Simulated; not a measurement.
# KC4: from a guess to a relaxed structure

Aim: relax a trial structure of KC4 and see where it ends.

Computed with an electronic-structure code (DFT PBE, scalar-relativistic, plane waves, PAW, unless a step's input says otherwise).

2 further runs of the same task are left out: 1 that didn't finish, 1 set aside as unsound or not needed.

## (1) Starting point

The structure is cubic, space group F-43m (No. 216). The conventional cell has a = 6.916 Å, b = 6.916 Å, c = 6.916 Å, α = 90.00°, β = 90.00°, γ = 90.00°. Around K (site symmetry -43m) lie 12 C at 2.98 Å. C (site symmetry 3m) has 3 C at 1.69 Å as nearest neighbours.

As a file:

```xyz
5
Lattice="0.0000 3.4579 3.4579 3.4579 0.0000 3.4579 3.4579 3.4579 0.0000" Properties=species:S:1:pos:R:3 pbc="T T T"
K     3.4579    3.4579    3.4579
C     6.3190    6.3190    6.3190
C     4.0548    4.0548    6.3190
C     4.0548    6.3190    4.0548
C     6.3190    4.0548    4.0548
```

A structure generator made this guess: random cell by space group and Wyckoff sites (F-43m, No. 216). The dimensions are guesses.

## (2) The guess as it stands, on a coarse mesh

input.yaml

```yaml
crystal:
  lattice:
    - [0.0, 3.45793885, 3.45793885]
    - [3.45793885, 0.0, 3.45793885]
    - [3.45793885, 3.45793885, 0.0]
  atoms:
    - { symbol: K, position: [0.5, 0.5, 0.5] }
    - { symbol: C, position: [0.91370086, 0.91370086, 0.91370086] }
    - { symbol: C, position: [0.91370086, 0.91370086, 0.25889742] }
    - { symbol: C, position: [0.91370086, 0.25889742, 0.91370086] }
    - { symbol: C, position: [0.25889742, 0.91370086, 0.91370086] }
basis:
  ecutwfc: 420
kpoints:
  mp_grid: { grid: [4, 4, 4] }
hamiltonian:
  xc: pbe
scf:
  occupations: { method: gaussian, width: 0.1 }
  lower_state_search: "off"
output:
  forces: true
  stress: true
  eigenvalues: true
```

Command:

```sh
> dft run input.yaml --threads 1 --pin off --max-ram 2048MiB --backend cpu --events-out ev --progress --plain --runs-dir out
```

Standard output, shortened:

```text
Warning: RAYON_NUM_THREADS=1 ignored (pool sized by the plan → 1); use --threads N
[...]
Pseudopotentials: kind: paw
Pseudopotential: K, paw, valence charge 9, recommended cutoff 420 eV (normal), K.paw
Pseudopotential: C, paw, valence charge 4, recommended cutoff 420 eV (normal), C.paw
Functional definition: PBE
[...]
Crystal: 5 atoms, lattice volume = 82.696 Å³
Basis set: ecut = 420 eV, 1639 PW (Γ), exchange–correlation on 72×72×72 points (8 copies of the dense FFT grid, shifted against one another)
Bands: 18, of which v1, the nominal top of the filled ones, is band 13 counted from 1 (12 counted from 0)
Symmetry: 24 space group operations
Space group: F-43m (ITA 216), of the structure as read, at distance tolerance 4.4e-5 Å
[...]
Fermi energy:    2.202063 eV
[...]
--- Forces (eV/Å), atoms counted from 1 ---
  atom   1  K     -0.00000000    -0.00000000    -0.00000000
  atom   2  C      2.04626121     2.04626121     2.04626121
  atom   3  C     -2.04626121    -2.04626121     2.04626121
  atom   4  C     -2.04626121     2.04626121    -2.04626121
  atom   5  C      2.04626121    -2.04626121    -2.04626121
[...]
--- Stress (GPa, compression-positive) ---
      -10.503403       0.000000      -0.000000
        0.000000     -10.503403       0.000000
       -0.000000       0.000000     -10.503403
  P = ⅓ Tr σ = -10.5034 GPa (-105.034 kbar)
--- Band table (eV; the first three rows and the last of 8) ---
  k-point 0: bands = ["-25.4902", "-14.5372", "-9.0598", "-9.0598", "-9.0598", "-4.5550", "-4.5550", "-4.5550", "-1.5897", "1.3391", "1.3391", "1.3391", "1.7233", "1.7233", "9.8583", "9.8583", "9.8583", "9.8585"]
[...]
```

Run time: 1.5 s. Hardware: 1 thread of Arm Neoverse V1, shared host; peak memory 0.3 GiB.

From the probe: pressure -10.5 GPa, largest force 3.54 eV/Å, gap on this mesh none (metal). A cheap, loose relaxation comes first.

## (3) Rough relaxation on the coarse mesh

Changes to input.yaml since step 2:

```diff
@@ -24 +24,6 @@
   eigenvalues: true
+relax:
+  adjacent_minimum: "off"
+  f_tol: 0.04
+  max_steps: 70
+  cell: { stress_tol: 0.4 }
```

Command:

```sh
> dft run input.yaml --threads 1 --pin off --max-ram 2048MiB --backend cpu --events-out ev --progress --plain --runs-dir out
```

Standard output:

```text
Warning: RAYON_NUM_THREADS=1 ignored (pool sized by the plan → 1); use --threads N
Engine: dft, aarch64-unknown-linux-gnu
[... 4 set-up lines as earlier in the session ...]
  parameter kappa = 0.804
  parameter beta = 0.06672455060314922
  exchange = pbe_x(kappa = kappa, mu = beta*pi^2/3)
  correlation = pbe_c(beta = beta)
Crystal: 5 atoms, lattice volume = 82.696 Å³
Basis set: ecut = 420 eV, 1639 PW (Γ), exchange–correlation on 72×72×72 points (8 copies of the dense FFT grid, shifted against one another)
Bands: 18, of which v1, the nominal top of the filled ones, is band 13 counted from 1 (12 counted from 0)
[... 2 set-up lines as earlier in the session ...]
k-points: 8 of 64 (time reversal used)
Non-local potential: K, projectors of the file, l = 0: 3, l = 1: 2, l = 2: 2
Non-local potential: C, projectors of the file, l = 0: 2, l = 1: 2, l = 2: 1
PAW form: soft (Blöchl's): semilocal exchange-correlation on the pseudo side does not see the compensation charge
PAW one-centre angular grid: K, 110 points (default); XC on 64 Gauss nodes
PAW one-centre angular grid: C, 110 points (default); XC on 64 Gauss nodes
Initial density: superposition of atomic densities (neutral atoms: chi_scale 0, normalization atom), corrected by the library's trained network
Initial wavefunctions: pseudopotential atomic-orbital guess
Functional: x = pbe(κ = 0.804, μ = 0.2195149727645171), c = pbe(β = 0.06672455060314922)
SCF iter   1: F=—  HF=-2528.655507 eV  |F-HF|=—  |Δ(HF+E_count)|=         —  Δρ=8.65e-3  dr2=8.55e-2  ethr=1.77e-3  ⟨swp⟩=6.8  Hψ=833  notcnv=0
preconditioner: auto → LDOS  [insulator: Δε(μ)=0.158 eV  Ē_g=11.295 eV  σ=0.100 eV  W_gap=0.64  n_scr=14 (ndim 8)  ℏωp=19.6 eV  f_vac=0.059  D(μ)=4.41/eV (n_scr^D=50)  ε∞_Penn≈4.0  β→1.0]
SCF iter   2: F=—  HF=-2528.652117 eV  |F-HF|=—  |Δ(HF+E_count)|=   3.39e-3  Δρ=9.63e-3  dr2=5.28e-2  ethr=3.42e-4  ⟨swp⟩=2.1  Hψ=304  notcnv=0
SCF iter   3: F=—  HF=-2528.643610 eV  |F-HF|=—  |Δ(HF+E_count)|=   8.51e-3  Δρ=8.60e-4  dr2=1.23e-3  ethr=2.11e-4  ⟨swp⟩=2.0  Hψ=228  notcnv=0
SCF iter   4: F=—  HF=-2528.643939 eV  |F-HF|=—  |Δ(HF+E_count)|=   3.29e-4  Δρ=1.66e-4  dr2=1.80e-5  ethr=4.94e-6  ⟨swp⟩=2.0  Hψ=196  notcnv=0
SCF iter   5: F=—  HF=-2528.643955 eV  |F-HF|=—  |Δ(HF+E_count)|=   1.60e-5  Δρ=3.17e-5  dr2=5.20e-7  ethr=7.20e-8  ⟨swp⟩=2.0  Hψ=222  notcnv=0
SCF iter   6: F=-2528.643956 eV  HF=-2528.643956 eV  |F-HF|=1.19e-8  |Δ(HF+E_count)|=   1.13e-6  Δρ=4.13e-6  dr2=1.23e-8  ethr=4.00e-10  ⟨swp⟩=5.6  Hψ=698  notcnv=0
SCF 1 converged in 6 iterations: F = -2528.643956 eV  dr2 = 1.23e-8
relax step   1: F+E_penalty+E_count = -2528.64395579 eV  Δ(F+E_penalty+E_count) = +0.000e0 eV  max|allowed force component| = 2.046e0 eV/Å  Δτ_max = 0.0000 Å  P = -10.503 GPa  Ω = 82.696 Å³  (6 SCF iters, dr2 threshold 1.00e-7 eV, accepted)
Crystal: 5 atoms, lattice volume = 77.791 Å³
Basis set: ecut = 420 eV, 1471 PW (Γ), exchange–correlation on 72×72×72 points (8 copies of the dense FFT grid, shifted against one another)
Initial density: handed on by an earlier stage of this run
Initial wavefunctions: those handed on with the density
iter 1 solved again at ethr=4.63e-4 eV; its pass at ethr=3.10e-3 eV (dr2=1.16e-1 eV) is discarded
SCF iter   1: F=—  HF=-2529.141949 eV  |F-HF|=—  |Δ(HF+E_count)|=         —  Δρ=1.18e-2  dr2=1.17e-1  ethr=4.63e-4  ⟨swp⟩=1.0  Hψ=957  notcnv=0
preconditioner: auto → LDOS  [metal: Δε(μ)=0.043 eV  Ē_g=11.803 eV  σ=0.100 eV  W_gap=0.23  n_scr=14 (ndim 8)  ℏωp=20.2 eV  f_vac=0.064  D(μ)=4.05/eV (n_scr^D=26)  β→1.0]
SCF iter   2: F=—  HF=-2529.126800 eV  |F-HF|=—  |Δ(HF+E_count)|=   1.51e-2  Δρ=1.05e-2  dr2=6.97e-2  ethr=4.63e-4  ⟨swp⟩=2.0  Hψ=248  notcnv=0
SCF iter   3: F=—  HF=-2529.113340 eV  |F-HF|=—  |Δ(HF+E_count)|=   1.35e-2  Δρ=1.54e-3  dr2=2.09e-3  ethr=2.79e-4  ⟨swp⟩=2.0  Hψ=242  notcnv=0
SCF iter   4: F=—  HF=-2529.113133 eV  |F-HF|=—  |Δ(HF+E_count)|=   2.07e-4  Δρ=2.77e-4  dr2=1.02e-4  ethr=8.37e-6  ⟨swp⟩=2.1  Hψ=235  notcnv=0
SCF iter   5: F=—  HF=-2529.113124 eV  |F-HF|=—  |Δ(HF+E_count)|=   9.33e-6  Δρ=4.63e-5  dr2=1.97e-6  ethr=4.09e-7  ⟨swp⟩=2.0  Hψ=206  notcnv=0
SCF iter   6: F=-2529.113124 eV  HF=-2529.113124 eV  |F-HF|=3.21e-8  |Δ(HF+E_count)|=   4.97e-7  Δρ=1.27e-5  dr2=9.57e-8  ethr=2.00e-9  ⟨swp⟩=6.1  Hψ=684  notcnv=0
SCF 2 converged in 6 iterations: F = -2529.113124 eV  dr2 = 9.57e-8
relax step   2: F+E_penalty+E_count = -2529.11312410 eV  Δ(F+E_penalty+E_count) = -4.692e-1 eV  max|allowed force component| = 1.617e0 eV/Å  Δτ_max = 0.0141 Å  P = -7.655 GPa  Ω = 77.791 Å³  energy of the carried Pulay correction = +8.107e-3 eV  (6 SCF iters, dr2 threshold 5.00e-7 eV, accepted)
Crystal: 5 atoms, lattice volume = 77.948 Å³
SCF iter   1: F=—  HF=-2529.858220 eV  |F-HF|=—  |Δ(HF+E_count)|=         —  Δρ=4.87e-2  dr2=2.42e0  ethr=3.10e-3  ⟨swp⟩=6.5  Hψ=742  notcnv=0
preconditioner: auto → LDOS  [metal: Δε(μ)=0.026 eV  Ē_g=12.141 eV  σ=0.100 eV  W_gap=0.14  n_scr=14 (ndim 8)  ℏωp=19.3 eV  f_vac=0.079  D(μ)=5.24/eV (n_scr^D=58)  β→1.0]
SCF iter   2: F=—  HF=-2529.170765 eV  |F-HF|=—  |Δ(HF+E_count)|=   6.87e-1  Δρ=3.54e-2  dr2=7.13e-1  ethr=3.10e-3  ⟨swp⟩=3.2  Hψ=377  notcnv=0
SCF iter   3: F=—  HF=-2529.086022 eV  |F-HF|=—  |Δ(HF+E_count)|=   8.47e-2  Δρ=5.45e-3  dr2=2.55e-2  ethr=2.85e-3  ⟨swp⟩=2.1  Hψ=253  notcnv=0
SCF iter   4: F=—  HF=-2529.083095 eV  |F-HF|=—  |Δ(HF+E_count)|=   2.93e-3  Δρ=9.65e-4  dr2=7.79e-4  ethr=1.02e-4  ⟨swp⟩=2.2  Hψ=275  notcnv=0
SCF iter   5: F=—  HF=-2529.083356 eV  |F-HF|=—  |Δ(HF+E_count)|=   2.61e-4  Δρ=3.27e-4  dr2=4.74e-5  ethr=3.12e-6  ⟨swp⟩=2.0  Hψ=205  notcnv=0
SCF iter   6: F=—  HF=-2529.083350 eV  |F-HF|=—  |Δ(HF+E_count)|=   5.81e-6  Δρ=3.07e-5  dr2=5.36e-7  ethr=1.90e-7  ⟨swp⟩=2.6  Hψ=207  notcnv=0
SCF iter   7: F=-2529.083350 eV  HF=-2529.083350 eV  |F-HF|=1.48e-9  |Δ(HF+E_count)|=   3.16e-7  Δρ=3.49e-6  dr2=8.78e-9  ethr=2.00e-9  ⟨swp⟩=6.4  Hψ=708  notcnv=0
SCF 3 converged in 7 iterations: F = -2529.083350 eV  dr2 = 8.78e-9
relax step   3: F+E_penalty+E_count = -2529.08335036 eV  Δ(F+E_penalty+E_count) = +2.977e-2 eV  max|allowed force component| = 2.571e0 eV/Å  Δτ_max = 0.1213 Å  P = +10.059 GPa  Ω = 77.948 Å³  energy of the carried Pulay correction = +7.841e-3 eV  (7 SCF iters, dr2 threshold 5.00e-7 eV, rejected (line search))
Crystal: 5 atoms, lattice volume = 77.745 Å³
SCF iter   1: F=—  HF=-2529.772762 eV  |F-HF|=—  |Δ(HF+E_count)|=         —  Δρ=3.20e-2  dr2=9.79e-1  ethr=3.10e-3  ⟨swp⟩=6.8  Hψ=733  notcnv=0
preconditioner: auto → LDOS  [metal: Δε(μ)=0.033 eV  Ē_g=12.413 eV  σ=0.100 eV  W_gap=0.18  n_scr=14 (ndim 8)  ℏωp=20.2 eV  f_vac=0.084  D(μ)=4.47/eV (n_scr^D=58)  β→1.0]
SCF iter   2: F=—  HF=-2529.610878 eV  |F-HF|=—  |Δ(HF+E_count)|=   1.62e-1  Δρ=2.74e-2  dr2=4.48e-1  ethr=3.10e-3  ⟨swp⟩=2.6  Hψ=348  notcnv=0
SCF iter   3: F=—  HF=-2529.517809 eV  |F-HF|=—  |Δ(HF+E_count)|=   9.31e-2  Δρ=3.31e-3  dr2=6.85e-3  ethr=1.79e-3  ⟨swp⟩=2.0  Hψ=236  notcnv=0
SCF iter   4: F=—  HF=-2529.517341 eV  |F-HF|=—  |Δ(HF+E_count)|=   4.68e-4  Δρ=9.66e-4  dr2=6.07e-4  ethr=2.74e-5  ⟨swp⟩=2.1  Hψ=293  notcnv=0
SCF iter   5: F=—  HF=-2529.517307 eV  |F-HF|=—  |Δ(HF+E_count)|=   3.40e-5  Δρ=2.17e-4  dr2=3.76e-5  ethr=2.43e-6  ⟨swp⟩=2.8  Hψ=261  notcnv=0
SCF iter   6: F=—  HF=-2529.517316 eV  |F-HF|=—  |Δ(HF+E_count)|=   9.10e-6  Δρ=6.53e-5  dr2=2.05e-6  ethr=1.50e-7  ⟨swp⟩=2.0  Hψ=203  notcnv=0
SCF iter   7: F=—  HF=-2529.517312 eV  |F-HF|=—  |Δ(HF+E_count)|=   4.04e-6  Δρ=1.08e-5  dr2=4.45e-8  ethr=8.19e-9  ⟨swp⟩=2.8  Hψ=216  notcnv=0
SCF iter   8: F=-2529.517312 eV  HF=-2529.517312 eV  |F-HF|=7.59e-10  |Δ(HF+E_count)|=   7.56e-9  Δρ=2.23e-6  dr2=2.36e-9  ethr=1.28e-11  ⟨swp⟩=6.2  Hψ=664  notcnv=0
the search or the solves at the SCF's close seem to have found levels that the self-consistency loop had missed (the run counts 4). By its estimate they hold under 1e-12 electrons; where the run keeps them, the occupations were computed again with them
SCF 4 converged in 8 iterations: F = -2529.517312 eV  dr2 = 2.36e-9
relax step   4: F+E_penalty+E_count = -2529.51731210 eV  Δ(F+E_penalty+E_count) = -4.042e-1 eV  max|allowed force component| = 1.658e-1 eV/Å  Δτ_max = 0.0607 Å  P = -1.073 GPa  Ω = 77.745 Å³  energy of the carried Pulay correction = +8.185e-3 eV  (8 SCF iters, accepted)
Crystal: 5 atoms, lattice volume = 76.519 Å³
Basis set: ecut = 420 eV, 1459 PW (Γ), exchange–correlation on 72×72×72 points (8 copies of the dense FFT grid, shifted against one another)
iter 1 solved again at ethr=4.50e-5 eV; its pass at ethr=3.10e-3 eV (dr2=1.12e-2 eV) is discarded
SCF iter   1: F=—  HF=-2529.526183 eV  |F-HF|=—  |Δ(HF+E_count)|=         —  Δρ=3.49e-3  dr2=1.18e-2  ethr=4.50e-5  ⟨swp⟩=1.0  Hψ=777  notcnv=0
preconditioner: auto → LDOS  [insulator: Δε(μ)=0.140 eV  Ē_g=12.626 eV  σ=0.100 eV  W_gap=0.65  n_scr=14 (ndim 8)  ℏωp=20.4 eV  f_vac=0.076  D(μ)=2.98/eV (n_scr^D=26)  ε∞_Penn≈3.6  β→1.0]
SCF iter   2: F=—  HF=-2529.524813 eV  |F-HF|=—  |Δ(HF+E_count)|=   1.37e-3  Δρ=3.40e-3  dr2=7.79e-3  ethr=4.50e-5  ⟨swp⟩=2.0  Hψ=211  notcnv=0
SCF iter   3: F=—  HF=-2529.523102 eV  |F-HF|=—  |Δ(HF+E_count)|=   1.71e-3  Δρ=3.26e-4  dr2=1.05e-4  ethr=3.11e-5  ⟨swp⟩=2.0  Hψ=199  notcnv=0
SCF iter   4: F=—  HF=-2529.523089 eV  |F-HF|=—  |Δ(HF+E_count)|=   1.34e-5  Δρ=5.00e-5  dr2=2.87e-6  ethr=4.18e-7  ⟨swp⟩=2.1  Hψ=219  notcnv=0
SCF iter   5: F=-2529.523089 eV  HF=-2529.523089 eV  |F-HF|=1.83e-8  |Δ(HF+E_count)|=   1.17e-7  Δρ=7.74e-6  dr2=2.49e-8  ethr=2.00e-9  ⟨swp⟩=7.1  Hψ=727  notcnv=0
SCF 5 converged in 5 iterations: F = -2529.523089 eV  dr2 = 2.49e-8
relax step   5: F+E_penalty+E_count = -2529.52308894 eV  Δ(F+E_penalty+E_count) = -5.777e-3 eV  max|allowed force component| = 6.372e-2 eV/Å  Δτ_max = 0.0018 Å  P = +0.305 GPa  Ω = 76.519 Å³  energy of the carried Pulay correction = +1.029e-2 eV  (5 SCF iters, dr2 threshold 5.00e-7 eV, accepted)
Crystal: 5 atoms, lattice volume = 76.554 Å³
iter 1 solved again at ethr=3.20e-6 eV; its pass at ethr=3.10e-3 eV (dr2=8.01e-4 eV) is discarded
SCF iter   1: F=—  HF=-2529.523657 eV  |F-HF|=—  |Δ(HF+E_count)|=         —  Δρ=9.74e-4  dr2=8.68e-4  ethr=3.20e-6  ⟨swp⟩=1.0  Hψ=744  notcnv=0
preconditioner: auto → LDOS  [insulator: Δε(μ)=0.118 eV  Ē_g=12.582 eV  σ=0.100 eV  W_gap=0.59  n_scr=14 (ndim 8)  ℏωp=20.4 eV  f_vac=0.080  D(μ)=3.04/eV (n_scr^D=26)  ε∞_Penn≈3.6  β→1.0]
SCF iter   2: F=—  HF=-2529.523545 eV  |F-HF|=—  |Δ(HF+E_count)|=   1.12e-4  Δρ=9.17e-4  dr2=5.61e-4  ethr=3.20e-6  ⟨swp⟩=2.0  Hψ=215  notcnv=0
SCF iter   3: F=—  HF=-2529.523424 eV  |F-HF|=—  |Δ(HF+E_count)|=   1.22e-4  Δρ=7.89e-5  dr2=5.53e-6  ethr=2.24e-6  ⟨swp⟩=2.0  Hψ=198  notcnv=0
SCF iter   4: F=—  HF=-2529.523421 eV  |F-HF|=—  |Δ(HF+E_count)|=   2.67e-6  Δρ=1.35e-5  dr2=1.68e-7  ethr=1.02e-9  ⟨swp⟩=4.0  Hψ=724  notcnv=0
SCF iter   5: F=-2529.523421 eV  HF=-2529.523421 eV  |F-HF|=1.54e-9  |Δ(HF+E_count)|=   1.79e-8  Δρ=3.07e-6  dr2=4.70e-9  ethr=6.71e-10  ⟨swp⟩=2.0  Hψ=508  notcnv=0
SCF 6 converged in 5 iterations: F = -2529.523421 eV  dr2 = 4.70e-9
relax step   6: F+E_penalty+E_count = -2529.52342122 eV  Δ(F+E_penalty+E_count) = -3.323e-4 eV  max|allowed force component| = 4.360e-3 eV/Å  Δτ_max = 0.0018 Å  P = -0.002 GPa  Ω = 76.554 Å³  energy of the carried Pulay correction = +1.023e-2 eV  (5 SCF iters, dr2 threshold 2.54e-7 eV, accepted)
Basis set: ecut = 420 eV, 1459 PW (Γ), exchange–correlation on 64×64×64 points (8 copies of the dense FFT grid, shifted against one another)
Initial wavefunctions: pseudopotential atomic-orbital guess (no wavefunctions were taken with the density)
iter 1 solved again at ethr=9.51e-8 eV; its pass at ethr=3.10e-3 eV (dr2=2.38e-5 eV) is discarded
SCF iter   1: F=—  HF=-2529.516154 eV  |F-HF|=—  |Δ(HF+E_count)|=         —  Δρ=2.63e-4  dr2=8.00e-6  ethr=9.51e-8  ⟨swp⟩=3.0  Hψ=1206  notcnv=0
preconditioner: auto → LDOS  [insulator: Δε(μ)=0.121 eV  Ē_g=12.586 eV  σ=0.100 eV  W_gap=0.60  n_scr=14 (ndim 8)  ℏωp=20.4 eV  f_vac=0.078  D(μ)=3.03/eV (n_scr^D=26)  ε∞_Penn≈3.6  β→1.0]
SCF iter   2: F=—  HF=-2529.516174 eV  |F-HF|=—  |Δ(HF+E_count)|=   1.95e-5  Δρ=2.58e-5  dr2=3.35e-7  ethr=3.20e-8  ⟨swp⟩=2.0  Hψ=239  notcnv=0
SCF iter   3: F=—  HF=-2529.516168 eV  |F-HF|=—  |Δ(HF+E_count)|=   5.47e-6  Δρ=1.12e-5  dr2=8.62e-8  ethr=1.34e-9  ⟨swp⟩=2.0  Hψ=207  notcnv=0
SCF iter   4: F=-2529.516168 eV  HF=-2529.516168 eV  |F-HF|=6.17e-10  |Δ(HF+E_count)|=   2.00e-8  Δρ=1.27e-6  dr2=3.84e-10  ethr=1.28e-11  ⟨swp⟩=3.5  Hψ=644  notcnv=0
SCF 7 converged in 4 iterations: F = -2529.516168 eV  dr2 = 3.84e-10
relax step   7: F+E_penalty+E_count = -2529.51616831 eV  Δ(F+E_penalty+E_count) = +7.253e-3 eV  max|allowed force component| = 5.570e-3 eV/Å  Δτ_max = 0.0000 Å  P = -0.171 GPa  Ω = 76.554 Å³  stress off target by 1.71e-1 GPa  SCF on the basis re-selected at this cell (its energy is not comparable with the rows above)  (4 SCF iters)
basis re-selected at this cell: Δ(F+E_penalty+E_count) = +7.253e-3 eV, ΔP = -0.169 GPa vs the last step (what re-selecting the basis moved, of the pressure what is left beyond the Pulay correction that the steps carried, after the strain that the cell walked since its last selection, with what the two solves' SCF thresholds leave and, on support functions, any second-order correction that the steps lacked; it is no measure of the basis error at this ecutwfc). The dense FFT grid was sized anew with the basis: this SCF ran on 32×32×32 points, the steps before it on 36×36×36, so part of this shift can come from that change (see relax.cell in the input reference). This SCF's stress stands 1.71e-1 GPa from its target on what of the cell is left free (relax.cell.stress_tol is 4.00e-1 GPa) and its largest allowed force component is 5.57e-3 eV/Å (relax.f_tol is 4.00e-2 eV/Å): within both
SCF converged after 4 iterations
Free energy (F): -2529.516168 eV
Harris-Foulkes:  -2529.516168 eV  (|F-HF|=6.17e-10)
Internal energy: -2529.501016 eV  (E = F + TS)
E sigma→0 (E₀):  -2529.508592 eV
Entropy (-TS):   -0.015152 eV (-3.030 meV/atom)
Fermi energy:    2.743172 eV
--- Per-component energies (eV) ---
  E_band       = -148.661344
  E_kinetic    = 600.679977
  E_local      = -1188.464778  (includes V_loc(G=0)·N_el)
  E_nonlocal   = 121.096174
  E_hartree    = 382.776717
  E_xc         = -321.531620
  E_vxc        = -395.069317  (∫ρ·V_xc dr)
  E_paw        = -1176.338984  (= ΣΔE_a)
  E_vpaw       = -52.456980  (= ΣTr[D̂ρ^β])
  E_aug_tail   = 0.000021  (compensation charges beyond the density's cutoff)
  E_ewald      = -947.718523
  E_smearing   = -0.015152  (= −TS)
  E_closure    = 0.000000  (closes the sum)
  Σ components = -2529.516168   (vs F -2529.516168, Δ=0.00e0)
--- Forces (eV/Å), atoms counted from 1 ---
  atom   1  K     -0.00000000     0.00000000     0.00000000
  atom   2  C      0.00557017     0.00557017     0.00557017
  atom   3  C     -0.00557017    -0.00557017     0.00557017
  atom   4  C     -0.00557017     0.00557017    -0.00557017
  atom   5  C      0.00557017    -0.00557017    -0.00557017
  max |Σ_I F_I| component: 2.27e-15 eV/Å
--- Stress (GPa, compression-positive) ---
       -0.170633      -0.000000      -0.000000
       -0.000000      -0.170633      -0.000000
       -0.000000      -0.000000      -0.170633
  P = ⅓ Tr σ = -0.1706 GPa (-1.706 kbar)
--- Band table (eV; the first three rows and the last of 8) ---
  k-point 0: bands = ["-24.7716", "-16.6333", "-8.3784", "-8.3784", "-8.3784", "-4.6849", "-4.6849", "-4.6849", "-1.6921", "2.1033", "2.1033", "2.1033", "2.1279", "2.1279", "10.8480", "12.1520", "12.1520", "12.1520"]
  k-point 1: bands = ["-24.7679", "-16.6300", "-8.3945", "-8.3659", "-8.3659", "-5.0861", "-4.8125", "-4.8125", "-0.9809", "2.0802", "2.1721", "2.1721", "2.5652", "2.5652", "9.9324", "10.4655", "10.4655", "12.2343"]
  k-point 2: bands = ["-24.7643", "-16.6266", "-8.4111", "-8.3527", "-8.3527", "-5.3909", "-4.9350", "-4.9350", "-0.3314", "2.0915", "2.2936", "2.2936", "3.0018", "3.0018", "9.0658", "9.4856", "9.4856", "12.1954"]
  k-point 7: bands = ["-24.7623", "-16.6115", "-8.5539", "-8.5258", "-8.3644", "-5.0553", "-4.9309", "-4.8529", "0.1469", "1.2283", "2.0802", "2.6670", "2.8794", "3.1896", "9.1446", "10.1538", "10.3053", "10.6519"]
--- Relaxed structure (6 steps of the walk, 5 accepted, 1 SCFs on fresh bases) ---
  F+E_penalty+E_count = -2529.51616831 eV   max|allowed force component| = 5.570e-3 eV/Å   (the final SCF, on the basis selected at the relaxed cell)
  cell:  # Å, volume = 76.5537 Å³
    - [4.650868475303621e-33, 3.3701204353514282, 3.3701204353514282]
    - [3.3701204353514282, -3.70860237366667e-33, 3.3701204353514282]
    - [3.3701204353514282, 3.3701204353514282, 1.42976286366895e-33]
  atoms:
    - { symbol: K, position: [0.49999999999999994, 0.49999999999999994, 0.49999999999999994] }
    - { symbol: C, position: [0.9199447680588172, 0.9199447680588172, 0.9199447680588172] }
    - { symbol: C, position: [0.9199447680588172, 0.9199447680588172, 0.2401656958235482] }
    - { symbol: C, position: [0.9199447680588172, 0.2401656958235482, 0.9199447680588173] }
    - { symbol: C, position: [0.2401656958235482, 0.9199447680588172, 0.9199447680588173] }
```

It took 12 s on 1 thread of Arm Neoverse V1, shared host; peak memory 0.31 GiB.

Step by step:

| step | energy from step 1 (eV/cell) | largest force component (eV/Å) | pressure (GPa) | volume (Å³) |
| --- | --- | --- | --- | --- |
| 1 | 0.0000 | 2.0463 | -10.50 | 82.70 |
| 2 | -0.4692 | 1.6173 | -7.65 | 77.79 |
| 3 | -0.4394 | 2.5707 | 10.06 | 77.95 |
| 4 | -0.8734 | 0.1658 | -1.07 | 77.75 |
| 5 | -0.8791 | 0.0637 | 0.31 | 76.52 |
| 6 | -0.8795 | 0.0044 | 0.00 | 76.55 |
| 7 | -0.8722 | 0.0056 | -0.17 | 76.55 |

Step 1 is the start. Step 7 repeats the geometry before it on a plane-wave basis chosen anew for that cell, so its energy need not be comparable with the rows above. Step 3 was tried and not accepted.

Lengths and angles in the start's conventional setting:

|  | before | after | change |
| --- | --- | --- | --- |
| a (Å) | 6.916 | 6.740 | -2.5 % |
| b (Å) | 6.916 | 6.740 | -2.5 % |
| c (Å) | 6.916 | 6.740 | -2.5 % |
| volume (Å³/atom) | 16.54 | 15.31 | -7.4 % |
| shortest distance (Å) | 1.688 | 1.526 | -9.6 % |
| space group (0.01 Å) | F-43m | F-43m | same |

Forces and stress were held to the start's 24 operations: a distortion of lower symmetry was not tested.

[end of part 1 of 2]
